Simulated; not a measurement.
# BeH2: properties of a relaxed candidate, part 2 of 3

Aim: for this structure of BeH2, get the carriers' masses and see how the gap depends on the functional.

DFT PBE, scalar-relativistic, plane waves, PAW. Earlier steps stand in the parts before.

### Step 4. The same geometry with r2SCAN

input.yaml reads:

```yaml
crystal:
  lattice:
    - [4.5135312458, 0.0, 0.0]
    - [0.0, 6.3381122375, 0.0]
    - [0.0, 0.0, 7.0100607904]
  atoms:
    - { symbol: Be, position: [0.75, 0.2855791426, 0.1001078468] }
    - { symbol: Be, position: [0.25, 0.7144208574, 0.8998921532] }
    - { symbol: Be, position: [0.25, 0.2855791426, 0.8998921532] }
    - { symbol: Be, position: [0.75, 0.7144208574, 0.1001078468] }
    - { symbol: Be, position: [0.25, 0.0, 0.6195341517] }
    - { symbol: Be, position: [0.75, 0.0, 0.3804658483] }
    - { symbol: H, position: [0.0, 0.2075800361, 0.0] }
    - { symbol: H, position: [0.5, 0.2075800361, 0.0] }
    - { symbol: H, position: [0.75, 0.5, 0.1551284915] }
    - { symbol: H, position: [0.75, 0.1979845463, 0.2863825519] }
    - { symbol: H, position: [0.25, 0.5, 0.8448715085] }
    - { symbol: H, position: [0.5, 0.7924199639, 0.0] }
    - { symbol: H, position: [0.0, 0.7924199639, 0.0] }
    - { symbol: H, position: [0.25, 0.8020154537, 0.7136174481] }
    - { symbol: H, position: [0.25, 0.1979845463, 0.7136174481] }
    - { symbol: H, position: [0.75, 0.8020154537, 0.2863825519] }
    - { symbol: H, position: [0.5, 0.0, 0.5] }
    - { symbol: H, position: [0.0, 0.0, 0.5] }
basis:
  ecutwfc: 500
kpoints:
  mp_grid: { grid: [6, 4, 4] }
  band_path:
    path:
      - [[0.0, 0.0, 0.0], [0.5, 0.0, 0.0], [0.5, 0.5, 0.0], [0.0, 0.5, 0.0], [0.0, 0.0, 0.0], [0.0, 0.0, 0.5], [0.5, 0.0, 0.5], [0.5, 0.5, 0.5], [0.0, 0.5, 0.5], [0.0, 0.0, 0.5]]
      - [[0.5, 0.0, 0.0], [0.5, 0.0, 0.5]]
      - [[0.0, 0.5, 0.0], [0.0, 0.5, 0.5]]
      - [[0.5, 0.5, 0.0], [0.5, 0.5, 0.5]]
    npoints: 10
hamiltonian:
  xc: r2scan
scf:
  occupations: { method: gaussian, width: 0.02 }
  n_extra_bands: 45
output:
  forces: true
  stress: true
  eigenvalues: true
  populations: true
  dos: { projected: true, de: 0.02, nscf_kmesh: { grid: [9, 6, 6] } }
  bader: false
  write_density: true
  write_potential: true
  elf: true
  volumetric_format: npy
```

On the command line:

```
$ dft run input.yaml --threads 1 --pin off --max-ram 2560MiB --backend cpu --events-out ev --progress --plain --runs-dir out
```

Log:

```text
Warning: RAYON_NUM_THREADS=1 ignored (pool sized by the plan → 1); use --threads N
scf.n_extra_bands = 45 over 12 filled bands (N_el = 24.0): the run solves 57 bands
Engine: dft, x86_64-unknown-linux-gnu
Pseudopotentials: kind: paw
Pseudopotential: Be, paw, valence charge 2, recommended cutoff 500 eV (meta_gga), Be.paw
Pseudopotential: H, paw, valence charge 1, recommended cutoff 500 eV (meta_gga), H.paw
Functional definition: r2SCAN
  parameter k0 = 0.174
  parameter k1 = 0.065
  parameter a1 = 4.9479
  exchange = r2scan_x(k0 = k0, k1 = k1, a1 = a1)
  correlation = r2scan_c
Crystal: 18 atoms, lattice volume = 200.539 Å³
Basis set: ecut = 500 eV, 5087 PW (Γ), exchange–correlation on 144×192×216 points (64 copies of the dense FFT grid, shifted against one another)
Bands: 57, of which v1, the nominal top of the filled ones, is band 12 counted from 1 (11 counted from 0)
Symmetry: 8 space group operations
Space group: Pmma (ITA 51), of the structure as read, at distance tolerance 5.9e-5 Å
k-points: 36 of 96
Non-local potential: Be, projectors of the file, l = 0: 2, l = 1: 2, l = 2: 1
Non-local potential: H, projectors of the file, l = 0: 2, l = 1: 1
PAW form: soft (Blöchl's): semilocal exchange-correlation on the pseudo side does not see the compensation charge
PAW frozen core: Be, regenerated for the run's functional (the file was generated under x = pbe(κ = 0.804, μ = 0.2195149727645171), c = pbe(β = 0.06672455060314922))
PAW one-centre angular grid: Be, 302 points (default); XC on 255 of its mesh's 2635 points in the sphere
PAW one-centre angular grid: H, 302 points (default); XC on 160 Gauss nodes
Initial density: superposition of atomic densities (neutral atoms: chi_scale 0, normalization atom), corrected by the library's trained network
Initial wavefunctions: pseudopotential atomic-orbital guess
Functional: x = r2scan, c = r2scan; τ floored in thin density (d = 2e-4 eV/Å³)
SCF iter   1: F=—  HF=-752.217140 eV  |F-HF|=—  |Δ(HF+E_count)|=         —  Δρ=4.77e-3  dr2=9.31e-2  dr2_τ=1.83e-1  ethr=1.77e-3  ⟨swp⟩=6.4  Hψ=10568  notcnv=0  defer=411
preconditioner: auto → Resta (q_TF=auto, 1.915 Å⁻¹)  ε∞=1.6  [insulator: Δε(μ)=6.230 eV  Ē_g=16.905 eV  σ=0.020 eV  W_gap=1.00  n_scr=20 (ndim 8)  ℏωp=12.8 eV  f_vac=0.182  D(μ)=0.00/eV (n_scr^D=0)  ε∞_Penn≈1.6  vacuum switching on, ρ_ref=2.1e-2 e/Å³]
SCF iter   2: F=—  HF=-752.150977 eV  |F-HF|=—  |Δ(HF+E_count)|=   6.62e-2  Δρ=3.33e-3  dr2=2.74e-2  dr2_τ=2.74e-4  ethr=3.88e-4  ⟨swp⟩=2.0  Hψ=3067  notcnv=0  defer=1361
SCF iter   3: F=—  HF=-752.164896 eV  |F-HF|=—  |Δ(HF+E_count)|=   1.39e-2  Δρ=5.30e-4  dr2=5.93e-4  dr2_τ=6.06e-5  ethr=1.14e-4  ⟨swp⟩=3.0  Hψ=1524  notcnv=0  defer=1361
SCF iter   4: F=—  HF=-752.165350 eV  |F-HF|=—  |Δ(HF+E_count)|=   4.54e-4  Δρ=2.07e-4  dr2=7.45e-5  dr2_τ=2.30e-6  ethr=2.47e-6  ⟨swp⟩=2.4  Hψ=1276  notcnv=0  defer=1361
SCF iter   5: F=—  HF=-752.165436 eV  |F-HF|=—  |Δ(HF+E_count)|=   8.64e-5  Δρ=4.40e-5  dr2=5.36e-6  dr2_τ=1.12e-7  ethr=3.10e-7  ⟨swp⟩=2.7  Hψ=2444  notcnv=0  defer=1361
SCF iter   6: F=-752.165439 eV  HF=-752.165439 eV  |F-HF|=1.66e-7  |Δ(HF+E_count)|=   2.99e-6  Δρ=8.38e-6  dr2=7.15e-8  dr2_τ=6.11e-9  ethr=4.17e-10  ⟨swp⟩=16.1  Hψ=16316  notcnv=0
SCF 1 converged in 6 iterations: F = -752.165439 eV  dr2 = 7.15e-8
NSCF: frozen V_eff on 124 k-points
NSCF: frozen V_eff on 80 k-points
WARN: The input density's exchange-correlation potential varies sharply where the density is thin. Do not read a vacuum level from v_tot or v_xc, or from such a field of the output density. On a cell that repeats whose density bears no net charge and no dipole along the vacuum's axis use v_es (v_loc + v_h of the components); under efield.dipole_correction with no amplitude use v_es + v_field, which holds any external_charges[].barrier, or the levels of the report's work_function block, which leave it out; under a non-zero efield.amplitude the vacuum is tilted and has no level; on a cell that repeats and bears such a dipole with no correction it is tilted too, and efield.dipole_correction with no amplitude gives each side of its ramp a level where efield: is served; in a cell that repeats whose density bears a net charge (total_charge, or a fill off its count) it is curved and has none; of a slab under crystal.periodic whose density bears no net charge use v_es, which has a level on each side, short of where the two are joined; of another it falls or rises all the way out and has none; of a slab beside external_charges read slab_vacuum_level instead, which it has where they leave it neutral. The grid or the basis barely resolves most such structure, and the values can differ between equally converged runs; as a rule a tighter scf.convergence.dr2_threshold does not remove it. Where the density itself ripples (under the LDA too) a higher basis.ecutwfc lessens it. The files hold the spikes' plane waves up to the density's cutoff. Files: v_tot and the like, and their columns of v_z.tsv (output.write_potential); v_xc and the like, and their columns of v_comp_z.tsv (output.write_potential_components); where files of the output density stand in their place, no point of their own thin density is over the threshold below, and this is of outcome.potential() and, of a run that writes arrays (npy), the arrays of these names. Measured: with its Gaussian average of σ = 0.25 Å subtracted twice, the exchange-correlation potential is over 0.1 eV at 1090 of the grid points where the equally averaged density (valence and model cores) is under 1e-3 e/Å³, and 3.64 eV at the most among them, at an averaged density of 4.8e-4 e/Å³. See output.write_potential in the manual, Limitations
SCF converged after 6 iterations
Free energy (F): -752.165439 eV
Harris-Foulkes:  -752.165439 eV  (|F-HF|=1.66e-7)
Internal energy: -752.165439 eV  (E = F + TS)
E sigma→0 (E₀):  -752.165439 eV
Fermi energy:    -0.703344 eV
--- Per-component energies (eV) ---
  E_band       = -139.670554
  E_kinetic    = 286.426347
  E_local      = -483.600964  (includes V_loc(G=0)·N_el)
  E_nonlocal   = 46.151410
  E_hartree    = 149.025015
  E_xc         = -220.047566
  E_vxc        = -282.125974  (∫ρ·V_xc dr)
  E_paw        = -372.593671  (= ΣΔE_a)
  E_vpaw       = -17.345355  (= ΣTr[D̂ρ^β])
  E_aug_tail   = -0.005931  (compensation charges beyond the density's cutoff)
  E_vtau       = 12.781203  (kinetic-family band-sum trace: ∫τ·v_τ [+ j·A + Jᵃ·Aᵃ] dr)
  E_ewald      = -157.447917
  E_core_change = -0.072162  (= ΣΔE_core)
  E_smearing   = -0.000000  (= −TS)
  E_closure    = 0.000000  (closes the sum)
  Σ components = -752.165439   (vs F -752.165439, Δ=0.00e0)
--- Forces (eV/Å), atoms counted from 1 ---
  atom   1  Be     0.00000000    -0.03625338     0.04740686
  atom   2  Be     0.00000000     0.03625338    -0.04740686
  atom   3  Be     0.00000000    -0.03625338    -0.04740686
  atom   4  Be     0.00000000     0.03625338     0.04740686
  atom   5  Be     0.00000000    -0.00000000    -0.06266441
  atom   6  Be     0.00000000     0.00000000     0.06266441
  atom   7  H      0.00000000     0.04287878     0.00000000
  atom   8  H      0.00000000     0.04287878     0.00000000
  atom   9  H      0.00000000    -0.00000000    -0.07456460
  atom  10  H      0.00000000    -0.04109129    -0.04278201
  atom  11  H      0.00000000     0.00000000     0.07456460
  atom  12  H      0.00000000    -0.04287878    -0.00000000
  atom  13  H      0.00000000    -0.04287878    -0.00000000
  atom  14  H      0.00000000     0.04109129     0.04278201
  atom  15  H      0.00000000    -0.04109129     0.04278201
  atom  16  H      0.00000000     0.04109129    -0.04278201
  atom  17  H     -0.00000000     0.00000000     0.00000000
  atom  18  H     -0.00000000    -0.00000000     0.00000000
  max |Σ_I F_I| component: 1.39e-17 eV/Å
--- Stress (GPa, compression-positive) ---
       -0.486144       0.000000       0.000000
        0.000000      -0.551825      -0.000000
        0.000000      -0.000000      -0.521454
  P = ⅓ Tr σ = -0.5198 GPa (-5.198 kbar)
--- Band table (eV; the first three rows and the last of 36) ---
  k-point 0: bands = ["-9.5347", "-7.6589", "-7.4563", "-7.2436", "-5.6959", "-5.2710", "-4.8961", "-4.7405", "-4.6367", "-4.0220", "-4.0156", "-3.9417", "2.6513", "3.6700", "3.9702", "4.2278", "4.7579", "4.9461", "4.9886", "5.3046", "5.3443", "5.8018", "6.2768", "6.7923", "7.1053", "7.2684", "7.4436", "8.4945", "8.8263", "9.3501", "9.4033", "9.6974", "9.9425", "10.4359", "11.4748", "11.5203", "12.2561", "12.8495", "13.0353", "13.4712", "13.5546", "13.5638", "13.7016", "14.0621", "14.9947", "15.3981", "15.3994", "15.6286", "16.0570", "16.2249", "16.3090", "16.5817", "17.6417", "18.6515", "18.6939", "18.9227", "19.2400"]
  k-point 1: bands = ["-9.4518", "-8.1655", "-7.4321", "-6.6258", "-5.7002", "-5.4628", "-5.0063", "-4.8674", "-4.4423", "-4.0214", "-3.9868", "-3.9459", "2.5378", "3.7401", "4.2806", "4.4312", "4.5566", "4.6326", "5.0219", "5.2837", "5.6227", "6.2573", "6.4782", "6.6384", "6.6690", "6.6838", "7.3671", "8.1270", "8.3799", "9.5835", "10.0087", "10.2206", "10.3626", "10.4127", "11.0323", "11.4678", "11.8707", "12.4604", "12.7713", "13.0541", "13.2380", "14.1058", "14.5945", "14.7963", "14.8404", "15.1976", "15.2877", "15.4440", "16.0057", "16.4005", "16.6383", "17.3730", "18.1907", "18.8580", "18.9356", "18.9429", "19.0853"]
  k-point 2: bands = ["-9.3374", "-8.4817", "-7.4064", "-6.0320", "-5.8045", "-5.6040", "-5.3464", "-4.8357", "-4.2998", "-4.0347", "-4.0209", "-3.9001", "2.4355", "3.9206", "4.1387", "4.4882", "4.8569", "4.9434", "5.0413", "5.2951", "5.3955", "5.9353", "6.1993", "6.3989", "6.5116", "7.5135", "7.5787", "7.8318", "7.8552", "9.0583", "9.9207", "10.1751", "10.6604", "11.1268", "11.3563", "11.5051", "12.1527", "12.3986", "12.7152", "12.7749", "12.8714", "13.0816", "14.6141", "14.7798", "14.9269", "15.3471", "15.3966", "16.1925", "16.6825", "17.0346", "17.3955", "17.6468", "17.7463", "18.4449", "18.4785", "19.1994", "19.2781"]
  k-point 35: bands = ["-7.7722", "-7.7722", "-7.7042", "-7.7042", "-6.3296", "-6.3296", "-4.9957", "-4.9957", "-4.2553", "-4.2553", "-4.1426", "-4.1426", "3.6716", "3.6716", "3.7472", "3.7472", "3.8457", "3.8457", "4.9541", "4.9541", "6.9086", "6.9086", "7.3788", "7.3788", "8.0354", "8.0354", "8.8680", "8.8680", "9.4195", "9.4195", "9.5739", "9.5739", "9.7420", "9.7420", "10.9721", "10.9721", "11.5032", "11.5032", "13.0819", "13.0819", "13.7716", "13.7716", "14.8307", "14.8307", "15.6456", "15.6456", "15.9277", "15.9277", "16.4672", "16.4672", "17.6310", "17.6310", "18.2717", "18.2717", "18.5457", "18.5457", "19.0670"]
--- Löwdin populations: 18 sites ---
  site symbol       q [e]
     0     Be      0.4971
     1     Be      0.4971
     2     Be      0.4971
     3     Be      0.4971
     4     Be      0.4770
     5     Be      0.4770
     6      H      1.6552
     7      H      1.6552
     8      H      1.6561
     9      H      1.6574
    10      H      1.6561
    11      H      1.6552
    12      H      1.6552
    13      H      1.6574
    14      H      1.6574
    15      H      1.6574
    16      H      1.7231
    17      H      1.7231
  spilling = 0.043706 (of n_electrons = 24.000000)
```

It took 2 min on 1 thread of Intel Xeon Platinum 8488C (Sapphire Rapids), shared host; peak memory 1.4 GiB.

Per atom:

```
atom  Löwdin electrons
 Be1              0.50
 Be2              0.50
 Be3              0.50
 Be4              0.50
 Be5              0.48
 Be6              0.48
  H7              1.66
  H8              1.66
  H9              1.66
 H10              1.66
 H11              1.66
 H12              1.66
 H13              1.66
 H14              1.66
 H15              1.66
 H16              1.66
 H17              1.72
 H18              1.72
```

The Löwdin counts miss 1.05 of the 24 electrons, which the atomic orbitals do not span, so they are no charges.

From bands.tsv, the levels nearest the gap at the path's corners, in eV from the valence-band top:

```tsv
point	band 9	band 10	band 11	band 12	band 13	band 14	band 15	band 16
Γ	-0.79	-0.18	-0.17	-0.10	6.49	7.51	7.81	8.07
X	-0.70	-0.70	-0.56	-0.56	7.03	7.03	7.92	7.92
S	-0.61	-0.61	-0.42	-0.42	6.84	6.84	7.61	7.61
Y	-0.57	-0.06	0.00	0.00	6.55	7.22	7.37	7.57
Γ	-0.79	-0.18	-0.17	-0.10	6.49	7.51	7.81	8.07
Z	-0.46	-0.19	-0.18	-0.06	6.28	7.76	7.98	8.33
U	-0.74	-0.74	-0.40	-0.40	6.64	6.64	8.65	8.65
R	-0.41	-0.41	-0.30	-0.30	7.51	7.51	7.59	7.59
T	-0.62	-0.57	-0.25	-0.19	6.52	7.10	7.30	7.95
Z	-0.46	-0.19	-0.18	-0.06	6.28	7.76	7.98	8.33
X	-0.70	-0.70	-0.56	-0.56	7.03	7.03	7.92	7.92
U	-0.74	-0.74	-0.40	-0.40	6.64	6.64	8.65	8.65
Y	-0.57	-0.06	0.00	0.00	6.55	7.22	7.37	7.57
T	-0.62	-0.57	-0.25	-0.19	6.52	7.10	7.30	7.95
S	-0.61	-0.61	-0.42	-0.42	6.84	6.84	7.61	7.61
R	-0.41	-0.41	-0.30	-0.30	7.51	7.51	7.59	7.59
```

Highest filled and lowest empty level along the path:

```
distance (1/Å)  highest filled (eV)  lowest empty (eV)
          0.00                -0.10               6.49
          0.28                -0.28               7.26
          0.56                -0.50               7.01
          0.80                -0.54               6.98
          0.99                -0.48               6.82
          1.19                -0.42               6.84
          1.47                -0.13               6.93
          1.75                -0.01               6.60
          1.99                -0.01               6.66
          2.19                -0.07               6.62
          2.38                -0.10               6.49
          2.56                -0.12               6.41
          2.74                -0.07               6.30
          2.97                -0.08               6.48
          3.25                -0.25               6.88
          3.53                -0.40               6.64
          3.73                -0.34               6.81
          3.92                -0.29               7.27
          4.16                -0.29               7.33
          4.44                -0.20               6.76
          4.72                -0.19               6.52
          4.92                -0.16               6.60
          5.12                -0.07               6.31
          5.26                -0.55               7.01
          5.44                -0.48               6.78
          5.62                -0.41               6.64
          5.75                -0.02               6.54
          5.93                -0.13               6.53
          6.11                -0.19               6.52
          6.25                -0.42               6.94
          6.42                -0.36               7.31
```

Counts of states by energy window (eV from the valence-band top), total and by projection:

```
from  to  total  Be 2s  H 1s
  -6  -5   1.09   0.38  0.68
  -5  -4   2.99   0.95  1.98
  -4  -3   2.88   0.75  2.07
  -3  -2   2.86   0.54  2.24
  -2  -1   5.02   0.25  4.54
  -1   0   9.17   0.07  8.49
   0   1   0.00   0.00  0.00
   1   2   0.00   0.00  0.00
   2   3   0.00   0.00  0.00
   3   4   0.00   0.00  0.00
   4   5   0.00   0.00  0.00
   5   6   0.00   0.00  0.00
   6   7   1.85   0.15  0.08
   7   8   4.99   0.48  0.20
   8   9   6.49   0.78  0.24
   9  10   5.75   1.03  0.22
  10  11   5.12   0.89  0.21
```

Density in a lattice plane of the grid's cell (edges 6.34 and 7.01 Å, at 0.250 of the third edge), which holds Be and H.

Ten even steps from ' ' (0.00 e/Å³) to '@' (1.89 e/Å³):
```
          ..      ..........      ..        
                ..::--==--::..              
        ....    ..::**@@**::..    ....      
    ....::::........--==--........::::....  
  ....--**++::..    ......    ..::++**--....
  ..::==%%**::                  ::**%%==::..
    ..::--::..                  ..::--::..  
    ......                          ......  
..                                          
..                                          
                                            
                                            
                                            
                                            
                                            
                                            
                                            
                                            
                                            
          ....                  ....        
```
Columns run along the first of these edges and rows up along the second, over one cell in 22 and 20 even steps from the bottom left corner. Atoms in the plane (fractional): Be at (0.71, 0.90), Be at (0.29, 0.90), Be at (0.00, 0.62), H at (0.50, 0.84), H at (0.80, 0.71), H at (0.20, 0.71).

ELF in the same plane.

Values, 12 rows by 10 columns:
```
0.02 0.09 0.05 0.00 0.85 0.99 0.85 0.00 0.05 0.09
0.09 0.66 0.80 0.12 0.93 1.00 0.93 0.12 0.80 0.66
0.20 0.98 1.00 0.84 0.45 0.98 0.45 0.84 1.00 0.98
0.02 0.96 1.00 0.96 0.09 0.25 0.09 0.96 1.00 0.96
0.01 0.13 0.70 0.75 0.05 0.00 0.05 0.75 0.70 0.13
0.27 0.16 0.05 0.03 0.00 0.00 0.00 0.03 0.05 0.16
0.17 0.10 0.02 0.00 0.00 0.00 0.00 0.00 0.02 0.10
0.03 0.02 0.00 0.00 0.00 0.00 0.00 0.00 0.00 0.02
0.00 0.00 0.00 0.00 0.00 0.00 0.00 0.00 0.00 0.00
0.00 0.01 0.03 0.03 0.01 0.00 0.01 0.03 0.03 0.01
0.01 0.07 0.18 0.14 0.05 0.04 0.05 0.14 0.18 0.07
0.01 0.12 0.27 0.13 0.20 0.72 0.20 0.13 0.27 0.12
```
Columns run along the first of these edges and rows up along the second, over one cell in 10 and 12 even steps from the bottom left corner. Atoms in the plane (fractional): Be at (0.71, 0.90), Be at (0.29, 0.90), Be at (0.00, 0.62), H at (0.50, 0.84), H at (0.80, 0.71), H at (0.20, 0.71).

Both are smooth fields of the valence electrons: close to the nuclei they are not physical.

The highest ELF values outside the cores: 1.00 at H.

### Step 5. Changing settings: ecutrho_ratio 9, eigensolver.kind davidson

input.yaml, as its differences from that of step 4:

```diff
@@ -26,11 +26,5 @@
   ecutwfc: 500
+  ecutrho_ratio: 9
 kpoints:
   mp_grid: { grid: [6, 4, 4] }
-  band_path:
-    path:
-      - [[0.0, 0.0, 0.0], [0.5, 0.0, 0.0], [0.5, 0.5, 0.0], [0.0, 0.5, 0.0], [0.0, 0.0, 0.0], [0.0, 0.0, 0.5], [0.5, 0.0, 0.5], [0.5, 0.5, 0.5], [0.0, 0.5, 0.5], [0.0, 0.0, 0.5]]
-      - [[0.5, 0.0, 0.0], [0.5, 0.0, 0.5]]
-      - [[0.0, 0.5, 0.0], [0.0, 0.5, 0.5]]
-      - [[0.5, 0.5, 0.0], [0.5, 0.5, 0.5]]
-    npoints: 10
 hamiltonian:
@@ -39,13 +33,6 @@
   occupations: { method: gaussian, width: 0.02 }
-  n_extra_bands: 45
+  eigensolver: { kind: davidson }
 output:
   forces: true
+  eigenvalues: true
   stress: true
-  eigenvalues: true
-  populations: true
-  dos: { projected: true, de: 0.02, nscf_kmesh: { grid: [9, 6, 6] } }
-  bader: false
-  write_density: true
-  write_potential: true
-  elf: true
-  volumetric_format: npy
```

On the command line:

```
$ dft run input.yaml --threads 1 --pin off --max-ram 2560MiB --backend cpu --events-out ev --progress --plain --runs-dir out
```

Log, shortened:

```text
Warning: RAYON_NUM_THREADS=1 ignored (pool sized by the plan → 1); use --threads N
[...]
[... 4 set-up lines as earlier in the session ...]
[...]
Crystal: 18 atoms, lattice volume = 200.539 Å³
[...]
  atom   8  H      0.00000000     0.04291286     0.00000000
[...]
--- Stress (GPa, compression-positive) ---
       -0.485916       0.000000       0.000000
        0.000000      -0.551454      -0.000000
        0.000000      -0.000000      -0.521191
  P = ⅓ Tr σ = -0.5195 GPa (-5.195 kbar)
--- Band table (eV; the first three rows and the last of 36) ---
  k-point 0: bands = ["-9.5346", "-7.6587", "-7.4563", "-7.2435", "-5.6959", "-5.2709", "-4.8961", "-4.7405", "-4.6366", "-4.0220", "-4.0155", "-3.9415", "2.6513", "3.6701", "3.9702"]
[...]
```

It took 29 s on 1 thread of Intel Xeon Platinum 8488C (Sapphire Rapids), shared host; peak memory 1.9 GiB.

```
    run     ending  energy change  pressure (GPa)  gap (eV)  force (eV/Å)  cycles   time
 step 4  converged              0            -0.5      6.28          0.07       6  2 min
variant  converged   0.0 meV/atom            -0.5      6.28          0.07       7   29 s
```

Changing the numerical grids and solver leaves the energy as it was (0.0 meV/atom).

[end of part 2 of 3]
